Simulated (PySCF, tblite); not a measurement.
# C₆H₉BBrF: geometry, infrared bands and NMR shifts

Aim: predict the infrared bands and NMR shifts of C₆H₉BBrF (`CCC[C@@H](Br)C#CBF`).

Programs: tblite 0.8.0 and PySCF 2.14.0, with density-fitted response routines of our own. Each step states its level of theory. These are calculated values for one molecule in the gas phase, unless marked as measured. Atoms count from 0, in the outputs and in this text.

## Step 1: Starting geometry

18 atoms, charge 0, multiplicity 1; geometry from: force field or distance geometry start.

Bonds of the start (Å): C0–C1 1.51, C1–C2 1.54, C2–C3 1.52, C3–Br4 1.93, C3–C5 1.46, C5–C6 1.21, C6–B7 1.54, B7–F8 1.44, C0–H9 1.10, C0–H10 1.12, C0–H11 1.12, C1–H12 1.13, C1–H13 1.12, C2–H14 1.11, C2–H15 1.11, C3–H16 1.12, B7–H17 1.18.

## Step 2: Geometry optimisation with GFN2-xTB

The job: settings as JSON, then the geometry in Å.

```
{"job": {"kind": "relax", "xc": "GFN2-xTB", "basis": "xTB"}, "charge": 0, "multiplicity": 1}
C     -2.570300     0.962700    -0.201400
C     -1.374500     0.208200     0.323900
C     -0.746800    -0.696900    -0.748800
C      0.433700    -1.500200    -0.234700
Br     0.993600    -2.791500    -1.560200
C      1.570700    -0.640800     0.091900
C      2.510600     0.077400     0.355000
B      3.702500     0.989700     0.698800
F      3.470900     2.358100     1.067300
H     -2.285000     1.612600    -1.047600
H     -3.367700     0.254200    -0.538400
H     -3.003200     1.602900     0.604800
H     -1.695200    -0.417500     1.207400
H     -0.611800     0.937900     0.687700
H     -1.539000    -1.391500    -1.109900
H     -0.435800    -0.070600    -1.604800
H      0.139500    -2.067300     0.687900
H      4.799000     0.578900     0.569800
```

Command:

```console
$ OMP_NUM_THREADS=1 python probes_run.py task.json out
```

One launch serves the whole session: the jobs run in the order shown.

Log:

```text
step      E/eV     max force
  0    -747.38733    3.229
  1    -747.63969    1.774
  2    -747.63880    3.593
  3    -747.73628    1.052
  4    -747.75151    0.545
  5    -747.76147    0.232
  6    -747.76538    0.174
  7    -747.76770    0.115
  8    -747.76943    0.064
  9    -747.76993    0.049
 10    -747.77024    0.045
 11    -747.77054    0.054
 12    -747.77087    0.046
 13    -747.77113    0.036
 14    -747.77134    0.033
 15    -747.77152    0.041
 16    -747.77168    0.040
 17    -747.77180    0.022
 18    -747.77188    0.016
 19    -747.77193    0.018
 20    -747.77197    0.018
 21    -747.77201    0.012
 22    -747.77203    0.011
 23    -747.77205    0.012
 24    -747.77208    0.017
 25    -747.77211    0.014
 26    -747.77215    0.015
 27    -747.77219    0.015
 28    -747.77223    0.018
 29    -747.77227    0.018
 30    -747.77231    0.017
 31    -747.77234    0.012
 32    -747.77237    0.013
 33    -747.77239    0.014
 34    -747.77241    0.013
 35    -747.77244    0.013
 36    -747.77246    0.011
 37    -747.77248    0.012
 38    -747.77250    0.014
 39    -747.77252    0.011
 40    -747.77255    0.011
 41    -747.77258    0.017
 42    -747.77262    0.019
 43    -747.77267    0.017
 44    -747.77273    0.016
 45    -747.77278    0.016
 46    -747.77281    0.016
 47    -747.77284    0.013
 48    -747.77287    0.010
 49    -747.77289    0.010
```

Along the way: (not every step is listed)

```csv
step,energy from step 0 (eV),largest force (eV/Å)
0,0.0000,3.2292
1,-0.2524,1.7739
2,-0.2515,3.5934
3,-0.3489,1.0524
4,-0.3642,0.5446
5,-0.3741,0.2318
6,-0.3781,0.1743
7,-0.3804,0.1149
8,-0.3821,0.0641
11,-0.3832,0.0543
14,-0.3840,0.0329
17,-0.3845,0.0215
20,-0.3846,0.0185
23,-0.3847,0.0124
26,-0.3848,0.0146
29,-0.3849,0.0185
32,-0.3850,0.0129
35,-0.3851,0.0132
38,-0.3852,0.0138
41,-0.3852,0.0166
44,-0.3854,0.0161
45,-0.3854,0.0157
46,-0.3855,0.0162
47,-0.3855,0.0132
48,-0.3855,0.0100
49,-0.3856,0.0102
```

Close pairs (by a distance rule), those that changed most:

| bond | before (Å) | after (Å) | change (Å) |
| --- | --- | --- | --- |
| B7–F8 | 1.436 | 1.316 | -0.120 |
| C3–Br4 | 1.933 | 2.002 | +0.069 |
| C1–H12 | 1.129 | 1.093 | -0.036 |
| C0–H10 | 1.119 | 1.088 | -0.031 |
| C0–H11 | 1.117 | 1.087 | -0.030 |
| C6–B7 | 1.540 | 1.510 | -0.030 |
| C3–H16 | 1.122 | 1.094 | -0.028 |
| C3–C5 | 1.462 | 1.436 | -0.027 |

The next job starts from the end point, and lists it.

## Step 3: Vibrational analysis with GFN2-xTB

The job: settings as JSON, then the geometry in Å.

```
{"job": {"kind": "ir", "xc": "GFN2-xTB", "basis": "xTB"}, "charge": 0, "multiplicity": 1}
C     -2.566898     0.977324    -0.202894
C     -1.365141     0.210677     0.333856
C     -0.773509    -0.703488    -0.738366
C      0.433032    -1.465670    -0.203674
Br     1.053244    -2.777733    -1.582959
C      1.533309    -0.607509     0.133679
C      2.481744     0.104474     0.368248
B      3.666028     0.991926     0.668832
F      3.461100     2.217328     1.103565
H     -2.275708     1.604039    -1.042430
H     -3.340231     0.290282    -0.539563
H     -2.985199     1.614594     0.571716
H     -1.670658    -0.388220     1.195410
H     -0.601084     0.914241     0.671583
H     -1.529523    -1.418610    -1.070613
H     -0.469251    -0.107580    -1.602022
H      0.163339    -2.087486     0.654812
H      4.776648     0.637730     0.529203
```

Log:

```text
mode    cm-1     km/mol
  1      26.5      2.05
  2      41.9      0.54
  3      68.3      0.24
  4      89.3      1.08
  5     116.9      0.28
  6     127.4      1.82
  7     148.0      0.77
  8     232.9      0.16
  9     244.5      1.47
 10     258.2      2.15
 11     345.3      0.67
 12     389.4      5.97
 13     459.1     16.22
 14     518.9      0.83
 15     639.2      3.10
 16     715.4    108.95
 17     740.5     23.19
 18     797.8      5.99
 19     906.2      0.58
 20     938.3      2.80
 21    1006.0      6.55
 22    1037.6     27.38
 23    1085.2      2.05
 24    1092.8      5.63
 25    1120.6     11.83
 26    1136.3     53.83
 27    1156.1      8.56
 28    1218.5      4.13
 29    1264.6     71.15
 30    1279.3     89.56
 31    1295.4     32.58
 32    1310.9    308.11
 33    1359.1      5.15
 34    1417.5      1.88
 35    1482.0      0.25
 36    1494.9      0.49
 37    1501.0      4.25
 38    1503.1      2.07
 39    2296.1    130.47
 40    2615.0    115.02
 41    2928.5      3.09
 42    2966.4     12.12
 43    2980.0     29.54
 44    2985.9     15.37
 45    2991.3     41.58
 46    3034.8     42.31
 47    3040.9     37.34
 48    3047.8     29.19
```

The strongest bands and the atoms that carry them (share of the mass-weighted mode):

```csv
cm⁻¹,km/mol,atoms
715,109.0,"H17 52 %, B7 39 %"
1136,53.8,H16 54 %
1265,71.2,"H13 21 %, H16 17 %, B7 13 %"
1279,89.6,"H12 21 %, H14 20 %, H13 19 %, H15 12 %"
1311,308.1,"B7 38 %, C3 19 %"
2296,130.5,"C5 51 %, C6 48 %"
2615,115.0,H17 92 %
3035,42.3,H10 83 %
```

## Step 4: Shielding tensors: PBE0/pcSseg-1

Settings changed since step 3:

```diff
@@ -1,2 +1,2 @@
-{"job": {"kind": "ir", "xc": "GFN2-xTB", "basis": "xTB"}, "charge": 0, "multiplicity": 1}
+{"job": {"kind": "nmr", "xc": "PBE0", "basis": "pcSseg-1"}, "charge": 0, "multiplicity": 1}
 C     -2.566898     0.977324    -0.202894
```

With the program's defaults for keys left out, this is: GIAO PBE0/pcSseg-1 NMR shielding, non-relativistic, gas phase.

Log:

```text
coarse grid: 71144 points
cycle   1  E = -2931.7937062326  dE = -2.494e-01  |g| = 8.911e-01  |ddm| = 4.242e+00
cycle   2  E = -2931.7239932069  dE =  6.971e-02  |g| = 9.209e-01  |ddm| = 1.204e+00
cycle   3  E = -2931.8517713541  dE = -1.278e-01  |g| = 3.311e-01  |ddm| = 8.632e-01
cycle   4  E = -2931.8712061467  dE = -1.943e-02  |g| = 1.467e-01  |ddm| = 3.487e-01
cycle   5  E = -2931.8762926091  dE = -5.086e-03  |g| = 3.064e-02  |ddm| = 1.254e-01
cycle   6  E = -2931.8764465744  dE = -1.540e-04  |g| = 7.178e-03  |ddm| = 2.458e-02
cycle   7  E = -2931.8764582963  dE = -1.172e-05  |g| = 1.167e-03  |ddm| = 8.929e-03
cycle   8  E = -2931.8764586276  dE = -3.313e-07  |g| = 3.904e-04  |ddm| = 1.973e-03
final grid: 151488 points
cycle   9  E = -2931.8765748463  dE = -4.527e-08  |g| = 4.616e-04  |ddm| = 4.218e-03
cycle  10  E = -2931.8765747771  dE =  6.916e-08  |g| = 6.993e-04  |ddm| = 1.017e-03
cycle  11  E = -2931.8765748911  dE = -1.139e-07  |g| = 1.894e-04  |ddm| = 6.334e-04
cycle  12  E = -2931.8765748999  dE = -8.828e-09  |g| = 1.336e-05  |ddm| = 1.556e-04
cycle  13  E = -2931.8765748999  dE = -3.911e-11  |g| = 5.363e-06  |ddm| = 2.057e-05
converged SCF energy = -2931.8765748999

GIAO shielding tensors (ppm)
atom      isotropic    diamagn.    paramagn.     s11        s22        s33       span
  0 C      170.600     245.005     -74.405    159.893    163.701    188.206     28.313
  1 C      160.100     248.369     -88.268    148.064    159.548    172.688     24.625
  2 C      139.142     249.134    -109.992    109.383    136.127    171.916     62.532
  3 C      135.446     238.899    -103.452    103.991    138.481    163.867     59.875
  4 Br    1841.588    3122.332   -1280.743   1002.432   1519.193   3003.140   2000.708
  5 C       67.010     268.247    -201.237    -24.884    -13.569    239.482    264.367
  6 C       85.205     257.806    -172.600      9.205     12.714    233.697    224.492
  7 B       61.246     194.113    -132.867     20.714     66.995     96.029     75.315
  8 F      181.685     471.102    -289.416    -36.021     83.030    498.047    534.068
  9 H       30.733      29.229       1.505     26.352     29.185     36.663     10.311
 10 H       30.752      28.186       2.565     26.268     29.044     36.942     10.673
 11 H       30.375      27.786       2.589     25.587     27.456     38.081     12.494
 12 H       30.557      31.742      -1.186     25.535     30.642     35.494      9.959
 13 H       29.901      32.837      -2.936     24.104     31.130     34.469     10.364
 14 H       29.755      31.487      -1.733     23.903     32.073     33.288      9.385
 15 H       29.751      31.568      -1.817     25.623     31.539     32.090      6.467
 16 H       27.166      27.753      -0.587     22.278     27.020     32.201      9.924
 17 H       26.750      27.883      -1.132     24.503     25.778     29.969      5.466
```

It took 80 s on 1 thread of Intel Xeon Platinum 8259CL at 2.50GHz, shared host; peak memory 1.1 GiB.

Shifts follow as δ = σ(reference) − σ, with reference shieldings (ppm) from runs at the same level and on the same kind of geometry: 1H TMS 31.72, 13C TMS 186.9, 19F CFCl3 170.9, 11B BF3·OEt2 100.1, 79Br HBr 2622. The references are single molecules in the gas phase, so shifts against H2O, NH3, PH3, H3PO4 or CFCl3 are not on the usual liquid scales and can be off by tens of ppm. Atoms listed in one row are averaged.

```
       atoms                                    environment  σ (ppm)  δ (ppm)  δ scaled to CDCl3
          C5                                  alkyne carbon     67.0    119.9              115.1
          C6                                  alkyne carbon     85.2    101.7               97.4
          C3                propargylic sp3 CH bonded to Br    135.4     51.5               33.5
          C2                                        sp3 CH2    139.1     47.8               44.7
          C1                                        sp3 CH2    160.1     26.8               24.3
          C0                                  methyl carbon    170.6     16.3               14.0
         H17             hydrogen on a boron bonded to C, F    26.75     4.97                  –
         H16  hydrogen on a propargylic sp3 CH bonded to Br    27.17     4.55               4.40
         H15                         hydrogen on an sp3 CH2    29.75     1.97               1.96
         H14                         hydrogen on an sp3 CH2    29.75     1.96               1.96
         H13                         hydrogen on an sp3 CH2    29.90     1.82               1.82
         H12                         hydrogen on an sp3 CH2    30.56     1.16               1.20
H9, H10, H11                    hydrogen on a methyl carbon    30.62     1.10               1.14
         Br4                            bromine bonded to C     1842      780                  –
          B7                        boron bonded to C, F, H     61.2     38.8                  –
          F8                           fluorine bonded to B    181.7    -10.7                  –
```

The scaled column applies a straight-line fit of computed shieldings to shifts measured in CDCl3, with any fitted terms for Cl, Br or S neighbours, and one for carbons that bear F (root-mean-square error 0.16 ppm for H, 1.9 ppm for C).

The run also stored atomic charges by several schemes (e):

```csv
atoms,Mulliken,IAO,Hirshfeld,ESP fit
C0,-0.26,-0.42,-0.11,-0.47
C1,-0.29,-0.25,-0.06,0.32
C2,-0.15,-0.25,-0.07,0.08
C3,-0.36,-0.13,0.02,-0.58
Br4,-0.10,-0.07,-0.05,-0.05
C5,0.25,0.02,-0.01,0.21
C6,-0.27,-0.19,-0.12,-0.39
B7,0.46,0.39,0.24,0.66
F8,-0.28,-0.29,-0.12,-0.28
```

Mayer bond orders: C0–C1 1.07, C1–C2 1.01, C2–C3 1.00, C3–Br4 1.06, C3–C5 0.88, C5–C6 2.46, C6–B7 1.10, B7–F8 1.16.

Orbitals, density, ELF and potential are computed afterwards from the orbital file.

Frontier orbitals at PBE0/pcSseg-1, with the share of their density that lies nearest to each atom:

```
orbital  energy (eV)                           lies on
   HOMO        -7.97  Br4 60 %; C5, C6 about 17 % each
   LUMO        -1.95         B7 32 %; C5 21 %; C6 12 %
```

ELF in a plane through or near 9 of the atoms.

Ten even steps from ' ' (0.00) to '@' (1.00):
```
                                                        
                      ......                            
                  ..==++****++::                        
                  ++%%%%##%%%%++..                      
                ..**%%++--==%%==                        
                  --##**::++==    ....                  
                    ..--####::..##@@@@                  
                ::----++++::%%**@@@@@@                  
        ==..  ..++%%++==%%**##++==**    --::            
    ..%%@@@@::--**--%%==**..==%%%%--..%%@@@@::          
    ==@@@@@@##++%%::%%##==  ::**++##**@@@@@@++          
    ==@@@@@@--%%####**==  ..%%##++%%**##%%%%..          
      ......**%%==        ==@@**..==##%%==              
          ==%%**%%--      ..++    ::%%@@##..            
          ++%%%%%%--              ..**%%==              
          ..----::                                      
                                                        
                                                        
                                                        
                                                        
```
The map spans 14.8 Å across and 11.6 Å up, centred on the molecule. Atoms in the plane (x, y in Å): C0 (2.5, -1.0), C2 (0.9, 0.8), C5 (-1.5, 0.6), C6 (-2.5, -0.1), B7 (-3.7, -0.9), F8 (-3.6, -2.2), H10 (3.4, -0.3), H14 (1.7, 1.6), H17 (-4.8, -0.5).

log10 of the density (e/Å³) in the same plane.

Ten even steps from '0' (-4.0) to '9' (1.9):
```
0000000000011110000000000000
0000000001233321000000000000
0000000013444443200000000000
0000000024566654310000000000
0000000024578764321000000000
0000000124567654432100000000
0000001234556655554210000000
0000112344566766664311000000
0012333456776678764333100000
0123455567776567755554210000
0134666678665456666765310000
0134567966544466678765310000
0023456765433455567654210000
0012357975322333456643200000
0001357764200122234432100000
0000134543100000122221000000
0000012221000000001000000000
0000000000000000000000000000
0000000000000000000000000000
0000000000000000000000000000
```
The map spans 14.8 Å across and 11.6 Å up, centred on the molecule. Atoms in the plane (x, y in Å): C0 (2.5, -1.0), C2 (0.9, 0.8), C5 (-1.5, 0.6), C6 (-2.5, -0.1), B7 (-3.7, -0.9), F8 (-3.6, -2.2), H10 (3.4, -0.3), H14 (1.7, 1.6), H17 (-4.8, -0.5).

On the surface of density 0.002 e/bohr³ the electrostatic potential runs from -0.72 V near F8 to 1.36 V near B7.

## Step 5: Summary of results

| quantity | value |
| --- | --- |
| strongest single infrared mode (GFN2-xTB) | 1311 cm⁻¹, 308 km/mol |
| zero-point energy (GFN2-xTB) | 85.0 kcal/mol |
| 13C shifts against TMS (PBE0/pcSseg-1) | 119.9, 101.7, 51.5, 47.8, 26.8, 16.3 ppm |
| 1H shifts against TMS (PBE0/pcSseg-1, means over atoms taken as alike) | 4.97, 4.55, 1.97, 1.96, 1.82, 1.16, 1.10 ppm |
| 79Br shifts against HBr (PBE0/pcSseg-1) | 780 ppm |
| 11B shifts against BF3·OEt2 (PBE0/pcSseg-1) | 38.8 ppm |
| 19F shifts against CFCl3 (PBE0/pcSseg-1) | -10.7 ppm |
| surface potential, least and greatest | -0.72 V and 1.36 V |

What this shows: Over 49 steps the energy fell by 0.386 eV; of the close pairs, B7–F8 changed most, 1.436 to 1.316 Å. All 48 modes are real, so the xTB geometry is a minimum. The strongest single mode, at 1311 cm⁻¹, is spread over many atoms; the largest shares are those of B7, C3. Unscaled tight-binding wavenumbers are off by several per cent, some by more. Its intensities can rank the bands wrongly. C3 stands next to heavy halogen, whose spin-orbit shielding this run leaves out, so the computed shift lies too far downfield, most of all for carbon beside Br or I. At PBE0/pcSseg-1: Shielding is most anisotropic at Br4 (span 2001 ppm, paramagnetic term -1281 ppm). By nearest atom (PBE0/pcSseg-1), the HOMO sits on Br4 60 %; C5, C6 about 17 % each and the LUMO on B7 32 %; C5 21 %. Spin-orbit coupling is left out, which matters for shieldings and couplings at and beside the heavy atoms.
